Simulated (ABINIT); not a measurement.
Crystal: Al3Cl.

```
Al Cl
1.0
     4.00408    0.00000    0.00000
     0.00000    4.00408    0.00000
     0.00000    0.00000    4.00408
Al Cl
3 1
Direct
  0.00000 0.50000 0.50000
  0.50000 0.00000 0.50000
  0.50000 0.50000 0.00000
  0.00000 0.00000 0.00000
```

The cell was built by a generator and needn't be a form met in nature.

```yaml
Program: ABINIT 10.8.3 (patched build)
Task: relaxation of cell and atoms
Functional: PBEsol
Potentials_or_basis: PseudoDojo NC SR PBEsol v0.4 stringent
Cutoff: 789 eV
k_mesh: 5 × 5 × 5
Occupations: fermi-dirac, width 0.05 eV
Spin: no spin polarisation
```

At the start: pressure 13.8 GPa; volume 16.05 Å³/atom.

**Question.** How do energy, volume and symmetry change on relaxing?

**Answer.** Over 6 steps the energy falls by 125.2 meV/atom and the volume is 19.50 Å³/atom (+21.5 %); space group Pm-3m (No. 221, to 0.05 Å).

The path:
| step | energy change (eV) | largest force (eV/Å) | pressure (GPa) | volume (Å³) |
| --- | --- | --- | --- | --- |
| 1 | 0.0000 | 0.0000 | 13.77 | 64.20 |
| 2 | -0.2017 | 0.0000 | 9.92 | 66.94 |
| 3 | -0.4902 | 0.0000 | 1.50 | 75.68 |
| 4 | -0.5005 | 0.0000 | 0.26 | 77.58 |
| 5 | -0.5008 | 0.0000 | 0.01 | 77.99 |
| 6 | -0.5008 | 0.0000 | 0.00 | 78.01 |

Final structure:
```
CELL_PARAMETERS angstrom
4.27290 0.00000 0.00000
0.00000 4.27290 0.00000
0.00000 0.00000 4.27290
ATOMIC_POSITIONS crystal
Al 0.00000 0.50000 0.50000
Al 0.50000 0.00000 0.50000
Al 0.50000 0.50000 0.00000
Cl 0.00000 0.00000 0.00000
```

Caveat: the volume moved by over 15 %.

Run time: the PBEsol cell relaxation behind this (4 atoms in its input) needed 74 s on one thread of Arm Neoverse V1. The command was `abinit run.abi > log 2>&1`. The host was shared with other jobs.
